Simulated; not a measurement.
# Si2SnSe2: what a guessed cell relaxes into, part 2 of 3

The task: take a trial cell of Si2SnSe2 to zero force and stress.

DFT PBE, scalar-relativistic, plane waves, PAW. Earlier steps stand in the parts before.

### 3 A loose first relaxation

The input, input.yaml:

```yaml
crystal:
  lattice:
    - [0.0, 4.80101829, 4.80101829]
    - [4.80101829, 0.0, 4.80101829]
    - [4.80101829, 4.80101829, 0.0]
  atoms:
    - { symbol: Si, position: [0.625, 0.625, 0.625] }
    - { symbol: Si, position: [0.625, 0.625, 0.125] }
    - { symbol: Si, position: [0.625, 0.125, 0.625] }
    - { symbol: Si, position: [0.125, 0.625, 0.625] }
    - { symbol: Sn, position: [0.0, 0.0, 0.0] }
    - { symbol: Sn, position: [0.25, 0.25, 0.25] }
    - { symbol: Se, position: [0.125, 0.125, 0.125] }
    - { symbol: Se, position: [0.125, 0.125, 0.625] }
    - { symbol: Se, position: [0.125, 0.625, 0.125] }
    - { symbol: Se, position: [0.625, 0.125, 0.125] }
basis:
  ecutwfc: 420
kpoints:
  mp_grid: { grid: [4, 4, 4] }
hamiltonian:
  xc: pbe
scf:
  occupations: { method: gaussian, width: 0.1 }
  lower_state_search: "off"
output:
  forces: true
  stress: true
  eigenvalues: true
relax:
  adjacent_minimum: "off"
  f_tol: 0.04
  max_steps: 70
  cell: { stress_tol: 0.4 }
```

Run with:

```console
dft run input.yaml --threads 1 --pin off --max-ram 2560MiB --backend cpu --events-out ev --progress --plain --runs-dir out
```

Log:

```text
Warning: RAYON_NUM_THREADS=1 ignored (pool sized by the plan → 1); use --threads N
Engine: dft, x86_64-unknown-linux-gnu
Pseudopotentials: kind: paw
Pseudopotential: Si, paw, valence charge 4, recommended cutoff 420 eV (normal), Si.paw
Pseudopotential: Sn, paw, valence charge 14, recommended cutoff 420 eV (normal), Sn.paw
Pseudopotential: Se, paw, valence charge 16, recommended cutoff 420 eV (normal), Se.paw
Functional definition: PBE
  parameter kappa = 0.804
  parameter beta = 0.06672455060314922
  exchange = pbe_x(kappa = kappa, mu = beta*pi^2/3)
  correlation = pbe_c(beta = beta)
Crystal: 10 atoms, lattice volume = 221.325 Å³
Basis set: ecut = 420 eV, 4285 PW (Γ), exchange–correlation on 96×96×96 points (8 copies of the dense FFT grid, shifted against one another)
Bands: 65, of which v1, the nominal top of the filled ones, is band 54 counted from 1 (53 counted from 0)
Symmetry: 48 space group operations
Space group: Fd-3m (ITA 227), of the structure as read, at distance tolerance 6.0e-5 Å
k-points: 8 of 64
Non-local potential: Si, projectors of the file, l = 0: 2, l = 1: 2, l = 2: 2
Non-local potential: Sn, projectors of the file, l = 0: 2, l = 1: 2, l = 2: 2, l = 3: 2
Non-local potential: Se, projectors of the file, l = 0: 2, l = 1: 2, l = 2: 3, l = 3: 1
PAW form: soft (Blöchl's): semilocal exchange-correlation on the pseudo side does not see the compensation charge
PAW one-centre angular grid: Si, 110 points (default); XC on 64 Gauss nodes
PAW one-centre angular grid: Sn, 590 points (default); XC on 64 Gauss nodes
PAW one-centre angular grid: Se, 590 points (default); XC on 64 Gauss nodes
Initial density: superposition of atomic densities (neutral atoms: chi_scale 0, normalization atom), corrected by the library's trained network
Initial wavefunctions: pseudopotential atomic-orbital guess
Functional: x = pbe(κ = 0.804, μ = 0.2195149727645171), c = pbe(β = 0.06672455060314922)
SCF iter   1: F=—  HF=-36440.059255 eV  |F-HF|=—  |Δ(HF+E_count)|=         —  Δρ=4.03e-3  dr2=1.06e-1  ethr=1.77e-3  ⟨swp⟩=10.1  Hψ=2459  notcnv=0
preconditioner: auto → Kerker (q_TF=auto, 2.421 Å⁻¹)  [metal: Δε(μ)=0.081 eV  Ē_g=8.004 eV  σ=0.100 eV  W_gap=0.38  n_scr=58 (ndim 8)  ℏωp=16.9 eV  f_vac=0.000  D(μ)=9.36/eV (n_scr^D=64)]
SCF iter   2: F=—  HF=-36440.045783 eV  |F-HF|=—  |Δ(HF+E_count)|=   1.35e-2  Δρ=2.40e-3  dr2=4.45e-2  ethr=9.85e-5  ⟨swp⟩=1.1  Hψ=601  notcnv=0
SCF iter   3: F=—  HF=-36440.035374 eV  |F-HF|=—  |Δ(HF+E_count)|=   1.04e-2  Δρ=6.04e-4  dr2=2.74e-3  ethr=4.12e-5  ⟨swp⟩=2.0  Hψ=657  notcnv=0
SCF iter   4: F=—  HF=-36440.034412 eV  |F-HF|=—  |Δ(HF+E_count)|=   9.62e-4  Δρ=3.23e-4  dr2=3.25e-4  ethr=2.54e-6  ⟨swp⟩=2.1  Hψ=934  notcnv=0
SCF iter   5: F=—  HF=-36440.034408 eV  |F-HF|=—  |Δ(HF+E_count)|=   4.32e-6  Δρ=8.67e-5  dr2=2.14e-5  ethr=3.01e-7  ⟨swp⟩=2.0  Hψ=669  notcnv=0
SCF iter   6: F=—  HF=-36440.034303 eV  |F-HF|=—  |Δ(HF+E_count)|=   1.04e-4  Δρ=3.04e-5  dr2=2.00e-6  ethr=1.98e-8  ⟨swp⟩=2.0  Hψ=787  notcnv=0  defer=1
SCF iter   7: F=—  HF=-36440.034302 eV  |F-HF|=—  |Δ(HF+E_count)|=   1.04e-6  Δρ=1.11e-5  dr2=4.30e-7  ethr=1.85e-9  ⟨swp⟩=2.2  Hψ=861  notcnv=0  defer=1
SCF iter   8: F=-36440.034302 eV  HF=-36440.034302 eV  |F-HF|=8.16e-9  |Δ(HF+E_count)|=   1.56e-8  Δρ=2.85e-6  dr2=2.86e-8  ethr=9.26e-11  ⟨swp⟩=12.8  Hψ=2458  notcnv=0
SCF 1 converged in 8 iterations: F = -36440.034302 eV  dr2 = 2.86e-8
relax step   1: F+E_penalty+E_count = -36440.03430215 eV  Δ(F+E_penalty+E_count) = +0.000e0 eV  max|allowed force component| = 7.633e-18 eV/Å  Δτ_max = 0.0000 Å  P = +45.008 GPa  Ω = 221.325 Å³  (8 SCF iters, dr2 threshold 1.00e-7 eV, accepted)
Crystal: 10 atoms, lattice volume = 255.297 Å³
Basis set: ecut = 420 eV, 5029 PW (Γ), exchange–correlation on 96×96×96 points (8 copies of the dense FFT grid, shifted against one another)
Initial density: handed on by an earlier stage of this run
Initial wavefunctions: those handed on with the density
iter 1 solved again at ethr=8.38e-4 eV; its pass at ethr=3.10e-3 eV (dr2=9.05e-1 eV) is discarded
SCF iter   1: F=—  HF=-36447.312164 eV  |F-HF|=—  |Δ(HF+E_count)|=         —  Δρ=9.89e-3  dr2=9.10e-1  ethr=8.38e-4  ⟨swp⟩=1.0  Hψ=3408  notcnv=0
preconditioner: auto → Kerker (q_TF=auto, 2.364 Å⁻¹)  [metal: Δε(μ)=0.060 eV  Ē_g=7.181 eV  σ=0.100 eV  W_gap=0.31  n_scr=58 (ndim 8)  ℏωp=15.5 eV  f_vac=0.000  D(μ)=13.59/eV (n_scr^D=136)]
SCF iter   2: F=—  HF=-36447.217805 eV  |F-HF|=—  |Δ(HF+E_count)|=   9.44e-2  Δρ=6.03e-3  dr2=3.93e-1  ethr=8.38e-4  ⟨swp⟩=1.5  Hψ=541  notcnv=0
SCF iter   3: F=—  HF=-36447.162477 eV  |F-HF|=—  |Δ(HF+E_count)|=   5.53e-2  Δρ=1.87e-3  dr2=9.46e-3  ethr=3.64e-4  ⟨swp⟩=2.1  Hψ=628  notcnv=0
SCF iter   4: F=—  HF=-36447.163203 eV  |F-HF|=—  |Δ(HF+E_count)|=   7.26e-4  Δρ=5.96e-4  dr2=3.55e-3  ethr=8.76e-6  ⟨swp⟩=2.2  Hψ=1026  notcnv=0  defer=1
SCF iter   5: F=—  HF=-36447.162727 eV  |F-HF|=—  |Δ(HF+E_count)|=   4.76e-4  Δρ=3.14e-4  dr2=9.27e-4  ethr=3.29e-6  ⟨swp⟩=2.0  Hψ=780  notcnv=0  defer=1
SCF iter   6: F=—  HF=-36447.162609 eV  |F-HF|=—  |Δ(HF+E_count)|=   1.18e-4  Δρ=8.35e-5  dr2=5.06e-5  ethr=8.58e-7  ⟨swp⟩=2.6  Hψ=813  notcnv=0  defer=1
SCF iter   7: F=—  HF=-36447.162613 eV  |F-HF|=—  |Δ(HF+E_count)|=   4.58e-6  Δρ=2.67e-5  dr2=5.55e-6  ethr=4.68e-8  ⟨swp⟩=2.0  Hψ=939  notcnv=0  defer=1
SCF iter   8: F=-36447.162613 eV  HF=-36447.162613 eV  |F-HF|=2.58e-8  |Δ(HF+E_count)|=   4.23e-7  Δρ=6.44e-6  dr2=1.42e-7  ethr=9.26e-10  ⟨swp⟩=11.1  Hψ=2685  notcnv=0
SCF 2 converged in 8 iterations: F = -36447.162613 eV  dr2 = 1.42e-7
relax step   2: F+E_penalty+E_count = -36447.16261305 eV  Δ(F+E_penalty+E_count) = -7.128e0 eV  max|allowed force component| = 1.281e-16 eV/Å  Δτ_max = 0.0000 Å  P = +24.601 GPa  Ω = 255.297 Å³  energy of the carried Pulay correction = -1.871e-2 eV  (8 SCF iters, dr2 threshold 1.00e-6 eV, accepted)
Crystal: 10 atoms, lattice volume = 292.579 Å³
Basis set: ecut = 420 eV, 5769 PW (Γ), exchange–correlation on 96×96×96 points (8 copies of the dense FFT grid, shifted against one another)
iter 1 solved again at ethr=8.61e-4 eV; its pass at ethr=3.10e-3 eV (dr2=9.30e-1 eV) is discarded
SCF iter   1: F=—  HF=-36451.531001 eV  |F-HF|=—  |Δ(HF+E_count)|=         —  Δρ=8.26e-3  dr2=9.44e-1  ethr=8.61e-4  ⟨swp⟩=1.0  Hψ=3083  notcnv=0
preconditioner: auto → Kerker (q_TF=auto, 2.311 Å⁻¹)  [metal: Δε(μ)=0.082 eV  Ē_g=6.610 eV  σ=0.100 eV  W_gap=0.43  n_scr=58 (ndim 8)  ℏωp=14.4 eV  f_vac=0.000  D(μ)=13.45/eV (n_scr^D=112)]
SCF iter   2: F=—  HF=-36451.425815 eV  |F-HF|=—  |Δ(HF+E_count)|=   1.05e-1  Δρ=5.40e-3  dr2=4.76e-1  ethr=8.61e-4  ⟨swp⟩=1.0  Hψ=520  notcnv=0
SCF iter   3: F=—  HF=-36451.358485 eV  |F-HF|=—  |Δ(HF+E_count)|=   6.73e-2  Δρ=2.33e-3  dr2=2.95e-2  ethr=4.40e-4  ⟨swp⟩=2.6  Hψ=743  notcnv=0  defer=1
SCF iter   4: F=—  HF=-36451.348391 eV  |F-HF|=—  |Δ(HF+E_count)|=   1.01e-2  Δρ=1.02e-3  dr2=3.46e-3  ethr=2.73e-5  ⟨swp⟩=2.1  Hψ=972  notcnv=0  defer=1
SCF iter   5: F=—  HF=-36451.348945 eV  |F-HF|=—  |Δ(HF+E_count)|=   5.55e-4  Δρ=4.38e-4  dr2=3.08e-3  ethr=3.21e-6  ⟨swp⟩=2.5  Hψ=639  notcnv=0  defer=1
SCF iter   6: F=—  HF=-36451.348791 eV  |F-HF|=—  |Δ(HF+E_count)|=   1.54e-4  Δρ=1.48e-4  dr2=2.20e-4  ethr=2.85e-6  ⟨swp⟩=2.0  Hψ=596  notcnv=0  defer=1
SCF iter   7: F=—  HF=-36451.348730 eV  |F-HF|=—  |Δ(HF+E_count)|=   6.16e-5  Δρ=3.14e-5  dr2=3.11e-6  ethr=2.04e-7  ⟨swp⟩=2.5  Hψ=827  notcnv=0  defer=1
SCF iter   8: F=-36451.348731 eV  HF=-36451.348731 eV  |F-HF|=1.13e-7  |Δ(HF+E_count)|=   1.14e-6  Δρ=1.13e-5  dr2=4.34e-7  ethr=9.26e-10  ⟨swp⟩=11.2  Hψ=2679  notcnv=0
SCF 3 converged in 8 iterations: F = -36451.348731 eV  dr2 = 4.34e-7
relax step   3: F+E_penalty+E_count = -36451.34873083 eV  Δ(F+E_penalty+E_count) = -4.186e0 eV  max|allowed force component| = 2.165e-16 eV/Å  Δτ_max = 0.0000 Å  P = +12.484 GPa  Ω = 292.579 Å³  energy of the carried Pulay correction = -3.642e-2 eV  (8 SCF iters, dr2 threshold 1.00e-6 eV, accepted)
[... 13 lines left out ...]
relax step   4: F+E_penalty+E_count = -36453.43776165 eV  Δ(F+E_penalty+E_count) = -2.089e0 eV  max|allowed force component| = 1.647e-16 eV/Å  Δτ_max = 0.0000 Å  P = +4.685 GPa  Ω = 333.325 Å³  energy of the carried Pulay correction = -5.311e-2 eV  (8 SCF iters, dr2 threshold 1.00e-6 eV, accepted)
[... 12 lines left out ...]
relax step   5: F+E_penalty+E_count = -36453.90579624 eV  Δ(F+E_penalty+E_count) = -4.680e-1 eV  max|allowed force component| = 3.340e-16 eV/Å  Δτ_max = 0.0000 Å  P = +0.549 GPa  Ω = 363.682 Å³  energy of the carried Pulay correction = -6.408e-2 eV  (7 SCF iters, dr2 threshold 1.00e-6 eV, accepted)
[... 12 lines left out ...]
relax step   6: F+E_penalty+E_count = -36453.91223230 eV  Δ(F+E_penalty+E_count) = -6.436e-3 eV  max|allowed force component| = 1.786e-16 eV/Å  Δτ_max = 0.0000 Å  P = +0.026 GPa  Ω = 368.132 Å³  energy of the carried Pulay correction = -6.560e-2 eV  (6 SCF iters, dr2 threshold 7.54e-7 eV, accepted)
[... 12 lines left out ...]
relax step   7: F+E_penalty+E_count = -36454.16025167 eV  Δ(F+E_penalty+E_count) = -2.480e-1 eV  max|allowed force component| = 1.564e-16 eV/Å  Δτ_max = 0.0000 Å  P = +1.016 GPa  Ω = 368.132 Å³  stress off target by 1.02e0 GPa  SCF on the basis re-selected at this cell (its energy is not comparable with the rows above)  (7 SCF iters)
[... 12 lines left out ...]
relax step   8: F+E_penalty+E_count = -36454.19420112 eV  Δ(F+E_penalty+E_count) = -3.395e-2 eV  max|allowed force component| = 2.267e-16 eV/Å  Δτ_max = 0.0000 Å  P = +0.271 GPa  Ω = 376.962 Å³  energy of the carried Pulay correction = -1.090e-3 eV  (6 SCF iters, dr2 threshold 1.00e-6 eV, accepted)
Basis set: ecut = 420 eV, 7391 PW (Γ), exchange–correlation on 120×120×120 points (8 copies of the dense FFT grid, shifted against one another)
iter 1 solved again at ethr=2.46e-7 eV; its pass at ethr=3.10e-3 eV (dr2=2.65e-4 eV) is discarded
SCF iter   1: F=—  HF=-36454.182907 eV  |F-HF|=—  |Δ(HF+E_count)|=         —  Δρ=3.03e-4  dr2=1.18e-5  ethr=2.46e-7  ⟨swp⟩=3.8  Hψ=3469  notcnv=0
preconditioner: auto → Kerker (q_TF=auto, 2.215 Å⁻¹)  [metal: Δε(μ)=0.074 eV  Ē_g=5.463 eV  σ=0.100 eV  W_gap=0.36  n_scr=64 (ndim 8)  ℏωp=12.7 eV  f_vac=0.008  D(μ)=14.48/eV (n_scr^D=112)]
SCF iter   2: F=—  HF=-36454.192181 eV  |F-HF|=—  |Δ(HF+E_count)|=   9.27e-3  Δρ=1.53e-4  dr2=2.01e-6  ethr=1.09e-8  ⟨swp⟩=2.1  Hψ=730  notcnv=0
SCF iter   3: F=—  HF=-36454.195146 eV  |F-HF|=—  |Δ(HF+E_count)|=   2.97e-3  Δρ=2.16e-5  dr2=1.12e-7  ethr=1.86e-9  ⟨swp⟩=2.1  Hψ=730  notcnv=0
SCF iter   4: F=—  HF=-36454.195204 eV  |F-HF|=—  |Δ(HF+E_count)|=   5.84e-5  Δρ=2.56e-6  dr2=2.97e-8  ethr=1.04e-10  ⟨swp⟩=2.0  Hψ=955  notcnv=0
SCF iter   5: F=—  HF=-36454.195204 eV  |F-HF|=—  |Δ(HF+E_count)|=   4.37e-7  Δρ=1.16e-6  dr2=1.21e-8  ethr=2.75e-11  ⟨swp⟩=2.0  Hψ=948  notcnv=0
SCF iter   6: F=-36454.195204 eV  HF=-36454.195204 eV  |F-HF|=5.60e-10  |Δ(HF+E_count)|=   3.16e-8  Δρ=2.57e-7  dr2=2.79e-10  ethr=5.93e-12  ⟨swp⟩=7.0  Hψ=1936  notcnv=0
SCF 9 converged in 6 iterations: F = -36454.195204 eV  dr2 = 2.79e-10
relax step   9: F+E_penalty+E_count = -36454.19520450 eV  Δ(F+E_penalty+E_count) = -1.003e-3 eV  max|allowed force component| = 2.341e-16 eV/Å  Δτ_max = 0.0000 Å  P = +0.269 GPa  Ω = 376.962 Å³  stress off target by 2.69e-1 GPa  SCF on the basis re-selected at this cell (its energy is not comparable with the rows above)  (6 SCF iters)
basis re-selected at this cell: Δ(F+E_penalty+E_count) = -1.003e-3 eV, ΔP = -0.002 GPa vs the last step (what re-selecting the basis moved, of the pressure what is left beyond the Pulay correction that the steps carried, after the strain that the cell walked since its last selection, with what the two solves' SCF thresholds leave and, on support functions, any second-order correction that the steps lacked; it is no measure of the basis error at this ecutwfc). The dense FFT grid was sized anew with the basis: this SCF ran on 60×60×60 points, the steps before it on 54×54×54, so part of this shift can come from that change (see relax.cell in the input reference). This SCF's stress stands 2.69e-1 GPa from its target on what of the cell is left free (relax.cell.stress_tol is 4.00e-1 GPa) and its largest allowed force component is 2.34e-16 eV/Å (relax.f_tol is 4.00e-2 eV/Å): within both
SCF converged after 6 iterations
Free energy (F): -36454.195204 eV
Harris-Foulkes:  -36454.195204 eV  (|F-HF|=5.60e-10)
Internal energy: -36454.122844 eV  (E = F + TS)
E sigma→0 (E₀):  -36454.159024 eV
Entropy (-TS):   -0.072360 eV (-7.236 meV/atom)
Fermi energy:    3.561622 eV
--- Per-component energies (eV) ---
  E_band       = -2207.467582
  E_kinetic    = 975.413493
  E_local      = -19104.956668  (includes V_loc(G=0)·N_el)
  E_nonlocal   = -2343.516067
  E_hartree    = 9425.146902
  E_xc         = -1384.365226
  E_vxc        = -745.913243  (∫ρ·V_xc dr)
  E_paw        = -17963.142848  (= ΣΔE_a)
  E_vpaw       = 161.213601  (= ΣTr[D̂ρ^β])
  E_aug_tail   = -0.002350  (compensation charges beyond the density's cutoff)
  E_ewald      = -6058.700081
  E_smearing   = -0.072360  (= −TS)
  E_closure    = -0.000000  (closes the sum)
  Σ components = -36454.195204   (vs F -36454.195204, Δ=0.00e0)
--- Forces (eV/Å), atoms counted from 1 ---
  atom   1  Si    -0.00000000     0.00000000     0.00000000
  atom   2  Si    -0.00000000     0.00000000     0.00000000
  atom   3  Si    -0.00000000     0.00000000     0.00000000
  atom   4  Si    -0.00000000     0.00000000    -0.00000000
  atom   5  Sn     0.00000000     0.00000000     0.00000000
  atom   6  Sn     0.00000000    -0.00000000    -0.00000000
  atom   7  Se     0.00000000     0.00000000    -0.00000000
  atom   8  Se     0.00000000     0.00000000     0.00000000
  atom   9  Se    -0.00000000     0.00000000    -0.00000000
  atom  10  Se    -0.00000000     0.00000000    -0.00000000
  max |Σ_I F_I| component: 1.85e-16 eV/Å
--- Stress (GPa, compression-positive) ---
        0.269409       0.000000       0.000000
        0.000000       0.269409       0.000000
        0.000000      -0.000000       0.269409
  P = ⅓ Tr σ = 0.2694 GPa (2.694 kbar)
--- Band table (eV; the first three rows and the last of 8) ---
  k-point 0: bands = ["-44.0975", "-44.0972", "-44.0972", "-44.0972", "-44.0340", "-44.0340", "-44.0339", "-44.0339", "-44.0339", "-44.0337", "-44.0337", "-44.0337", "-43.8859", "-43.8859", "-43.8859", "-43.8859", "-43.8859", "-43.8859", "-43.8859", "-43.8859", "-18.5339", "-18.5339", "-18.5339", "-18.5154", "-18.5154", "-18.5154", "-18.4294", "-18.4294", "-18.4253", "-18.4253", "-10.4441", "-9.1584", "-9.1584", "-9.1584", "-5.9746", "-3.8451", "-2.9444", "-2.9444", "-2.9444", "-1.3743", "-1.3743", "-1.3743", "-0.3651", "0.8289", "0.8289", "1.2580", "1.2580", "1.2580", "1.6729", "2.3092", "2.3092", "2.3092", "3.6818", "3.6818", "3.6818", "4.2041", "4.2041", "4.8293", "4.8293", "4.8293", "4.9933", "4.9933", "4.9933", "5.4001", "5.4001"]
  k-point 1: bands = ["-44.0975", "-44.0972", "-44.0972", "-44.0972", "-44.0340", "-44.0340", "-44.0339", "-44.0339", "-44.0339", "-44.0337", "-44.0337", "-44.0337", "-43.8859", "-43.8859", "-43.8859", "-43.8859", "-43.8859", "-43.8859", "-43.8859", "-43.8859", "-18.5341", "-18.5341", "-18.5323", "-18.5171", "-18.5152", "-18.5152", "-18.4290", "-18.4290", "-18.4257", "-18.4257", "-10.3497", "-9.3682", "-9.1594", "-9.1594", "-5.5863", "-3.8005", "-3.0808", "-2.9668", "-2.9668", "-2.3045", "-1.2906", "-1.2906", "0.2967", "0.9420", "0.9420", "1.2462", "1.2462", "1.6682", "1.9594", "2.0765", "2.0765", "2.3286", "3.2699", "3.6603", "3.6603", "3.9890", "3.9890", "4.5299", "4.5299", "4.6514", "4.7649", "5.2673", "5.3065", "5.3065", "5.5013"]
  k-point 2: bands = ["-44.0974", "-44.0973", "-44.0972", "-44.0972", "-44.0340", "-44.0340", "-44.0339", "-44.0339", "-44.0339", "-44.0338", "-44.0338", "-44.0337", "-43.8859", "-43.8859", "-43.8859", "-43.8859", "-43.8859", "-43.8859", "-43.8859", "-43.8859", "-18.5343", "-18.5343", "-18.5303", "-18.5192", "-18.5150", "-18.5150", "-18.4284", "-18.4284", "-18.4263", "-18.4263", "-10.2089", "-9.6097", "-9.1604", "-9.1604", "-5.0830", "-3.7131", "-3.2420", "-3.0961", "-2.9884", "-2.9884", "-1.1964", "-1.1964", "0.8901", "0.9557", "0.9557", "1.3093", "1.3093", "1.9357", "1.9418", "1.9418", "2.1353", "2.3486", "3.2967", "3.6174", "3.6174", "3.6456", "3.7188", "3.7188", "4.3227", "4.3227", "4.7014", "5.2492", "5.2492", "5.5789", "6.0121"]
  k-point 7: bands = ["-44.0974", "-44.0974", "-44.0972", "-44.0972", "-44.0340", "-44.0340", "-44.0339", "-44.0339", "-44.0338", "-44.0338", "-44.0338", "-44.0338", "-43.8859", "-43.8859", "-43.8859", "-43.8859", "-43.8859", "-43.8859", "-43.8859", "-43.8859", "-18.5348", "-18.5348", "-18.5247", "-18.5247", "-18.5145", "-18.5145", "-18.4274", "-18.4274", "-18.4274", "-18.4274", "-9.9377", "-9.9377", "-9.1637", "-9.1637", "-4.1815", "-4.1815", "-3.5240", "-3.5240", "-2.9710", "-2.9710", "-1.0451", "-1.0451", "0.9958", "0.9958", "1.0511", "1.0511", "1.6039", "1.6039", "1.7973", "1.7973", "2.7706", "2.7706", "3.1394", "3.1394", "3.7956", "3.7956", "4.0420", "4.0420", "4.0424", "4.0424", "4.2977", "4.2977", "4.9306", "4.9306", "7.0094"]
--- Relaxed structure (7 steps of the walk, 7 accepted, 2 SCFs on fresh bases) ---
  F+E_penalty+E_count = -36454.19520450 eV   max|allowed force component| = 2.341e-16 eV/Å   (the final SCF, on the basis selected at the relaxed cell)
  cell:  # Å, volume = 376.9620 Å³
    - [7.165366921259426e-34, 5.733535731375545, 5.733535731375545]
    - [5.733535731375545, 3.180626761159044e-33, 5.733535731375545]
    - [5.733535731375545, 5.733535731375545, -1.9266875499386464e-34]
  atoms:
    - { symbol: Si, position: [0.625, 0.625, 0.625] }
    - { symbol: Si, position: [0.625, 0.625, 0.1250000000000001] }
    - { symbol: Si, position: [0.625, 0.1250000000000001, 0.625] }
    - { symbol: Si, position: [0.1250000000000001, 0.625, 0.625] }
    - { symbol: Sn, position: [-1.091254185128485e-33, 8.688664855974188e-34, 7.643375809794249e-34] }
    - { symbol: Sn, position: [0.25, 0.25, 0.25] }
    - { symbol: Se, position: [0.125, 0.125, 0.125] }
    - { symbol: Se, position: [0.125, 0.125, 0.6250000000000001] }
    - { symbol: Se, position: [0.125, 0.6250000000000001, 0.12499999999999994] }
    - { symbol: Se, position: [0.6250000000000001, 0.125, 0.12499999999999994] }
```

Wall time 70 s (1 thread of Intel Xeon Platinum 8488C (Sapphire Rapids), shared host); peak memory 0.75 GiB.

The steps of the relaxation:

| step | E - E(step 1) (eV/cell) | largest force component (eV/Å) | pressure (GPa) | volume (Å³) |
| --- | --- | --- | --- | --- |
| 1 | 0.0000 | 0.0000 | 45.01 | 221.32 |
| 2 | -7.1283 | 0.0000 | 24.60 | 255.30 |
| 3 | -11.3144 | 0.0000 | 12.48 | 292.58 |
| 4 | -13.4035 | 0.0000 | 4.69 | 333.33 |
| 5 | -13.8715 | 0.0000 | 0.55 | 363.68 |
| 6 | -13.8779 | 0.0000 | 0.03 | 368.13 |
| 7 | -14.1260 | 0.0000 | 1.02 | 368.13 |
| 8 | -14.1599 | 0.0000 | 0.27 | 376.96 |
| 9 | -14.1609 | 0.0000 | 0.27 | 376.96 |

Step 1 is the start. Steps 7, 9 each repeat the geometry before them on a plane-wave basis chosen anew, so the energy can jump there without any move.

Lengths and angles in the start's conventional setting:

|  | before | after | change |
| --- | --- | --- | --- |
| a (Å) | 9.602 | 11.467 | +19.4 % |
| b (Å) | 9.602 | 11.467 | +19.4 % |
| c (Å) | 9.602 | 11.467 | +19.4 % |
| volume (Å³/atom) | 22.13 | 37.70 | +70.3 % |
| shortest distance (Å) | 2.079 | 2.483 | +19.4 % |
| space group (0.01 Å) | Fd-3m | Fd-3m | same |

The run keeps the 48 symmetry operations of the start, so it could not have lowered the symmetry.

[end of part 2 of 3]
